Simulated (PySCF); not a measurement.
# C₂H₅F₃SSi: core binding energies at several levels of theory, part 4 of 4

PySCF 2.14.0. Atoms count from 0. The steps go on from the part before.

## (10) Core holes by ΔSCF: SCAN, non-relativistic

The job: settings as JSON, then the geometry in Å.

```
{"job": {"kind": "xps", "x2c": false}, "charge": 0, "multiplicity": 1}
C     -1.619543     0.165718    -0.060681
C     -0.701221    -0.858577     0.571557
S      0.619982    -0.125083     1.631250
Si     1.914271     0.505588     0.122435
F      3.299624     0.962076     0.775382
F      1.365487     1.735010    -0.751528
F      2.196405    -0.660539    -0.942713
H     -2.078732     0.810508     0.702595
H     -1.079519     0.812894    -0.767198
H     -2.425475    -0.343849    -0.612143
H     -0.222739    -1.508920    -0.175169
H     -1.245700    -1.513895     1.267077
```

With the program's defaults for keys left out, this is: delta-SCF UKS SCAN, pcX-2 on the ionised atom, pcseg-1 elsewhere, non-relativistic.

Output:

```text
ground state, core basis on atom 0 (C), 162 functions
  cycle   1  E = -1066.36671373  |g| = 8.21e-01
  cycle   2  E = -1066.16461485  |g| = 1.39e+00
  cycle   3  E = -1066.48768122  |g| = 9.96e-02
  cycle   4  E = -1066.48985630  |g| = 3.80e-02
  cycle   5  E = -1066.49022457  |g| = 9.41e-03
  cycle   6  E = -1066.49025029  |g| = 3.04e-03
  cycle   7  E = -1066.49025236  |g| = 1.30e-03
  cycle   8  E = -1066.49025189  |g| = 3.75e-04
  E(ground) = -1066.52699840 Eh
hole in C 1s of atom 0
  cycle   1  E = -1055.23202545  |g| = 1.50e+00
  cycle   2  E = -1054.58008958  |g| = 1.79e+00
  cycle   3  E = -1055.73225659  |g| = 3.50e-01
  cycle   4  E = -1055.76488983  |g| = 2.04e-01
  cycle   5  E = -1055.78804361  |g| = 5.11e-02
  cycle   6  E = -1055.78907342  |g| = 1.70e-02
  cycle   7  E = -1055.78916431  |g| = 8.32e-03
  cycle   8  E = -1055.78918832  |g| = 3.06e-03
  cycle   9  E = -1055.78919339  |g| = 1.10e-03
  cycle  10  E = -1055.78919379  |g| = 6.89e-04
  cycle  11  E = -1055.78919292  |g| = 2.41e-04
  E(ion) = -1055.82561933 Eh   <S^2> = 0.7677   hole on atom = 1.000   binding energy = 291.199 eV
ground state, core basis on atom 1 (C), 162 functions
  cycle   1  E = -1066.49192701  |g| = 4.29e-02
  cycle   2  E = -1066.49187406  |g| = 2.61e-02
  cycle   3  E = -1066.49198892  |g| = 1.48e-02
  cycle   4  E = -1066.49203516  |g| = 3.55e-03
  cycle   5  E = -1066.49204283  |g| = 5.68e-04
  cycle   6  E = -1066.49204347  |g| = 8.71e-05
  E(ground) = -1066.52859252 Eh
hole in C 1s of atom 1
  cycle   1  E = -1055.18459155  |g| = 1.51e+00
  cycle   2  E = -1054.14329573  |g| = 2.04e+00
  cycle   3  E = -1055.67660353  |g| = 4.23e-01
  cycle   4  E = -1055.74179788  |g| = 1.97e-01
  cycle   5  E = -1055.75712808  |g| = 8.26e-02
  cycle   6  E = -1055.75917520  |g| = 2.38e-02
  cycle   7  E = -1055.75942262  |g| = 6.31e-03
  cycle   8  E = -1055.75945125  |g| = 3.43e-03
  cycle   9  E = -1055.75945982  |g| = 1.89e-03
  cycle  10  E = -1055.75946389  |g| = 1.18e-03
  cycle  11  E = -1055.75946449  |g| = 4.12e-04
  E(ion) = -1055.79723689 Eh   <S^2> = 0.7782   hole on atom = 1.000   binding energy = 292.015 eV
ground state, core basis on atom 2 (S), 173 functions
  cycle   1  E = -1066.52037578  |g| = 5.25e-02
  cycle   2  E = -1066.51987642  |g| = 6.30e-02
  cycle   3  E = -1066.52077411  |g| = 1.05e-02
  cycle   4  E = -1066.52079913  |g| = 4.99e-03
  cycle   5  E = -1066.52080445  |g| = 1.16e-03
  cycle   6  E = -1066.52080543  |g| = 2.91e-04
  E(ground) = -1066.54459826 Eh
hole in S 1s of atom 2
  cycle   1  E = -974.55395725  |g| = 5.03e+00
  cycle   2  E = -974.70580542  |g| = 2.23e+00
  cycle   3  E = -975.10266947  |g| = 1.14e+00
  cycle   4  E = -975.70106619  |g| = 3.87e-01
  cycle   5  E = -975.74968379  |g| = 1.80e-01
  cycle   6  E = -975.76110273  |g| = 3.88e-02
  cycle   7  E = -975.76151227  |g| = 1.76e-02
  cycle   8  E = -975.76162770  |g| = 6.46e-03
  cycle   9  E = -975.76163832  |g| = 3.68e-03
  cycle  10  E = -975.76164267  |g| = 4.88e-04
  E(ion) = -975.77737823 Eh   <S^2> = 0.7514   hole on atom = 1.000   binding energy = 2469.902 eV
hole in S 2p of atom 2
  cycle   1  E = -1059.81898740  |g| = 1.52e+00
  cycle   2  E = -1059.63616261  |g| = 1.35e+00
  cycle   3  E = -1060.17942861  |g| = 4.16e-01
  cycle   4  E = -1060.25156429  |g| = 1.66e-01
  cycle   5  E = -1060.25855729  |g| = 6.52e-02
  cycle   6  E = -1060.26020670  |g| = 1.93e-02
  cycle   7  E = -1060.26035805  |g| = 7.49e-03
  cycle   8  E = -1060.26037975  |g| = 2.91e-03
  cycle   9  E = -1060.26038248  |g| = 1.05e-03
  cycle  10  E = -1060.26038384  |g| = 4.55e-04
  E(ion) = -1060.29170582 Eh   <S^2> = 0.7532   hole on atom = 1.001   binding energy = 170.150 eV
  2p3/2 = 169.903 eV   2p1/2 = 171.129 eV
ground state, core basis on atom 3 (Si), 173 functions
  cycle   1  E = -1066.55932697  |g| = 6.68e-02
  cycle   2  E = -1066.55907539  |g| = 7.59e-02
  cycle   3  E = -1066.56010129  |g| = 1.93e-02
  cycle   4  E = -1066.56016877  |g| = 4.28e-03
  cycle   5  E = -1066.56017011  |g| = 1.55e-03
  cycle   6  E = -1066.56016947  |g| = 3.31e-04
  E(ground) = -1066.55573763 Eh
hole in Si 1s of atom 3
  cycle   1  E = -997.67653055  |g| = 4.32e+00
  cycle   2  E = -997.01867775  |g| = 2.51e+00
  cycle   3  E = -997.69044084  |g| = 1.32e+00
  cycle   4  E = -998.64646355  |g| = 3.75e-01
  cycle   5  E = -998.69058961  |g| = 1.69e-01
  cycle   6  E = -998.70030428  |g| = 7.94e-02
  cycle   7  E = -998.70313830  |g| = 1.77e-02
  cycle   8  E = -998.70331173  |g| = 5.10e-03
  cycle   9  E = -998.70332319  |g| = 2.00e-03
  cycle  10  E = -998.70332513  |g| = 1.18e-03
  cycle  11  E = -998.70332562  |g| = 4.68e-04
  E(ion) = -998.70973874 Eh   <S^2> = 0.7522   hole on atom = 1.000   binding energy = 1846.184 eV
hole in Si 2p of atom 3
  cycle   1  E = -1062.17978506  |g| = 1.24e+00
  cycle   2  E = -1061.64444313  |g| = 1.47e+00
  cycle   3  E = -1062.34117205  |g| = 5.14e-01
  cycle   4  E = -1062.48386880  |g| = 1.06e-01
  cycle   5  E = -1062.48840502  |g| = 4.05e-02
  cycle   6  E = -1062.48891563  |g| = 2.43e-02
  cycle   7  E = -1062.48911774  |g| = 7.02e-03
  cycle   8  E = -1062.48913111  |g| = 2.46e-03
  cycle   9  E = -1062.48913704  |g| = 6.23e-04
  cycle  10  E = -1062.48913678  |g| = 2.93e-04
  E(ion) = -1062.49843937 Eh   <S^2> = 0.7518   hole on atom = 1.003   binding energy = 110.405 eV
  2p3/2 = 110.229 eV   2p1/2 = 110.848 eV
ground state, core basis on atom 4 (F), 162 functions
  cycle   1  E = -1066.53268936  |g| = 7.81e-02
  cycle   2  E = -1066.53178841  |g| = 9.67e-02
  cycle   3  E = -1066.53313636  |g| = 2.48e-02
  cycle   4  E = -1066.53321194  |g| = 6.30e-03
  cycle   5  E = -1066.53322144  |g| = 1.24e-03
  cycle   6  E = -1066.53322248  |g| = 2.62e-04
  E(ground) = -1066.57319697 Eh
hole in F 1s of atom 4
  cycle   1  E = -1040.18180068  |g| = 2.57e+00
  cycle   2  E = -1040.07327821  |g| = 2.13e+00
  cycle   3  E = -1040.99152100  |g| = 4.15e-01
  cycle   4  E = -1041.00315786  |g| = 3.53e-01
  cycle   5  E = -1041.06808262  |g| = 2.93e-02
  cycle   6  E = -1041.06834480  |g| = 1.69e-02
  cycle   7  E = -1041.06844870  |g| = 6.46e-03
  cycle   8  E = -1041.06846059  |g| = 2.13e-03
  cycle   9  E = -1041.06846584  |g| = 5.15e-04
  cycle  10  E = -1041.06846425  |g| = 3.23e-04
  E(ion) = -1041.11585103 Eh   <S^2> = 0.7564   hole on atom = 1.000   binding energy = 692.730 eV
```

Wall time 53 s (1 thread of Arm Neoverse V1, shared host); peak memory 0.65 GiB.

Binding energies by hole, beside the orbital energy of the ground state; the difference holds orbital relaxation and, for a density functional, its self-interaction error:

```tsv
hole	stands for	environment	ΔSCF (eV; 2p as the shell's mean)	−ε (eV)	⟨S²⟩
C1s on C0	C0	methyl carbon	291.20	274.0	0.768
C1s on C1	C1	sp3 CH2 bonded to S	292.02	275.4	0.778
S1s on S2	S2	sulfur bonded to C, Si	2469.90	2408.2	0.751
S2p on S2	S2	sulfur bonded to C, Si	170.31	158.8	0.753
Si1s on Si3	Si3	silicon bonded to 3 F, S	1846.18	1792.6	0.752
Si2p on Si3	Si3	silicon bonded to 3 F, S	110.44	99.3	0.752
F1s on F4	F4, F5, F6	fluorine bonded to Si	692.73	666.7	0.756
```

Each hole run stands for the others of its class of like atoms.

With the spin-orbit splitting: S2 2p3/2 169.90, 2p1/2 171.13 eV; Si3 2p3/2 110.23, 2p1/2 110.85 eV. The table gives each 2p level as the mean over the whole 2p shell (two parts 2p3/2, one part 2p1/2), which differs a little from the single hole in the log.

## (11) Outcome

The summary covers parts 1 to 4.

```
                                           quantity                    value
                                        point group                       C1
               rotational constants (main isotopes)     2.64, 1.27, 1.14 GHz
                   C1s binding energies, SCAN/pcX-2  C1 292.11, C0 291.30 eV
                   S1s binding energies, SCAN/pcX-2            S2 2477.63 eV
                   S2p binding energies, SCAN/pcX-2             S2 170.28 eV
                  Si1s binding energies, SCAN/pcX-2           Si3 1850.52 eV
                  Si2p binding energies, SCAN/pcX-2            Si3 110.38 eV
                   F1s binding energies, SCAN/pcX-2             F4 693.36 eV
                  C1s binding energies, B3LYP/pcX-2  C1 292.14, C0 291.38 eV
                  S1s binding energies, B3LYP/pcX-2            S2 2475.53 eV
                  S2p binding energies, B3LYP/pcX-2             S2 169.97 eV
                 Si1s binding energies, B3LYP/pcX-2           Si3 1849.22 eV
                 Si2p binding energies, B3LYP/pcX-2            Si3 110.39 eV
                  F1s binding energies, B3LYP/pcX-2             F4 693.06 eV
                   C1s binding energies, PBE0/pcX-2  C1 291.67, C0 290.83 eV
                   S1s binding energies, PBE0/pcX-2            S2 2474.95 eV
                   S2p binding energies, PBE0/pcX-2             S2 169.83 eV
                  Si1s binding energies, PBE0/pcX-2           Si3 1848.40 eV
                  Si2p binding energies, PBE0/pcX-2            Si3 110.08 eV
                   F1s binding energies, PBE0/pcX-2             F4 692.46 eV
                    C1s binding energies, PBE/pcX-2  C1 291.21, C0 290.42 eV
                    S1s binding energies, PBE/pcX-2            S2 2473.51 eV
                    S2p binding energies, PBE/pcX-2             S2 169.35 eV
                   Si1s binding energies, PBE/pcX-2           Si3 1846.88 eV
                   Si2p binding energies, PBE/pcX-2            Si3 109.43 eV
                    F1s binding energies, PBE/pcX-2             F4 692.09 eV
                     C1s binding energies, HF/pcX-2  C1 292.01, C0 291.23 eV
                     S1s binding energies, HF/pcX-2            S2 2478.62 eV
                     S2p binding energies, HF/pcX-2             S2 169.76 eV
                    Si1s binding energies, HF/pcX-2           Si3 1852.19 eV
                    Si2p binding energies, HF/pcX-2            Si3 110.52 eV
                     F1s binding energies, HF/pcX-2             F4 692.79 eV
                   C1s binding energies, SCAN/pcX-1  C1 292.11, C0 291.31 eV
                   S1s binding energies, SCAN/pcX-1            S2 2477.66 eV
                   S2p binding energies, SCAN/pcX-1             S2 170.42 eV
                  Si1s binding energies, SCAN/pcX-1           Si3 1850.88 eV
                  Si2p binding energies, SCAN/pcX-1            Si3 110.87 eV
                   F1s binding energies, SCAN/pcX-1             F4 693.62 eV
               C1s binding energies, SCAN/def2-TZVP  C1 292.51, C0 291.69 eV
               S1s binding energies, SCAN/def2-TZVP            S2 2481.78 eV
               S2p binding energies, SCAN/def2-TZVP             S2 170.74 eV
              Si1s binding energies, SCAN/def2-TZVP           Si3 1854.40 eV
              Si2p binding energies, SCAN/def2-TZVP            Si3 110.64 eV
               F1s binding energies, SCAN/def2-TZVP             F4 694.13 eV
 C1s binding energies, SCAN/pcX-2, non-relativistic  C1 292.02, C0 291.20 eV
 S1s binding energies, SCAN/pcX-2, non-relativistic            S2 2469.90 eV
 S2p binding energies, SCAN/pcX-2, non-relativistic             S2 170.31 eV
Si1s binding energies, SCAN/pcX-2, non-relativistic           Si3 1846.18 eV
Si2p binding energies, SCAN/pcX-2, non-relativistic            Si3 110.44 eV
 F1s binding energies, SCAN/pcX-2, non-relativistic             F4 692.73 eV
```

What this shows: Single values in the summary come from the first sound run of each kind (SCAN/pcX-2), which need not be the best level. The start of the PBE0/def2-SVP relaxation was shaken at random by about 0.01 Å, so part of the energy gained, and of the first lengths quoted, undoes that. Relaxing lowered the energy by 0.187 eV in 7 steps; the close pair that moved most is Si3–F4, from 1.542 to 1.598 Å. No frequency check was run at this level, so the end point may be a saddle. At SCAN/pcX-2: C1 (sp3 CH2 bonded to S) binds its C1s electron 0.81 eV more tightly than C0 (methyl carbon). At B3LYP/pcX-2: C1 (sp3 CH2 bonded to S) binds its C1s electron 0.75 eV more tightly than C0 (methyl carbon). At PBE0/pcX-2: The C1s levels kept as sound span 0.85 eV, from C0 (methyl carbon) up to C1 (sp3 CH2 bonded to S). At PBE/pcX-2: The C1s levels kept as sound span 0.80 eV, from C0 (methyl carbon) up to C1 (sp3 CH2 bonded to S). At HF/pcX-2: C1 (sp3 CH2 bonded to S) binds its C1s electron 0.78 eV more tightly than C0 (methyl carbon). At SCAN/pcX-1: C1 (sp3 CH2 bonded to S) binds its C1s electron 0.80 eV more tightly than C0 (methyl carbon). At SCAN/pcX-2, non-relativistic: The C1s levels kept as sound span 0.82 eV, from C0 (methyl carbon) up to C1 (sp3 CH2 bonded to S).
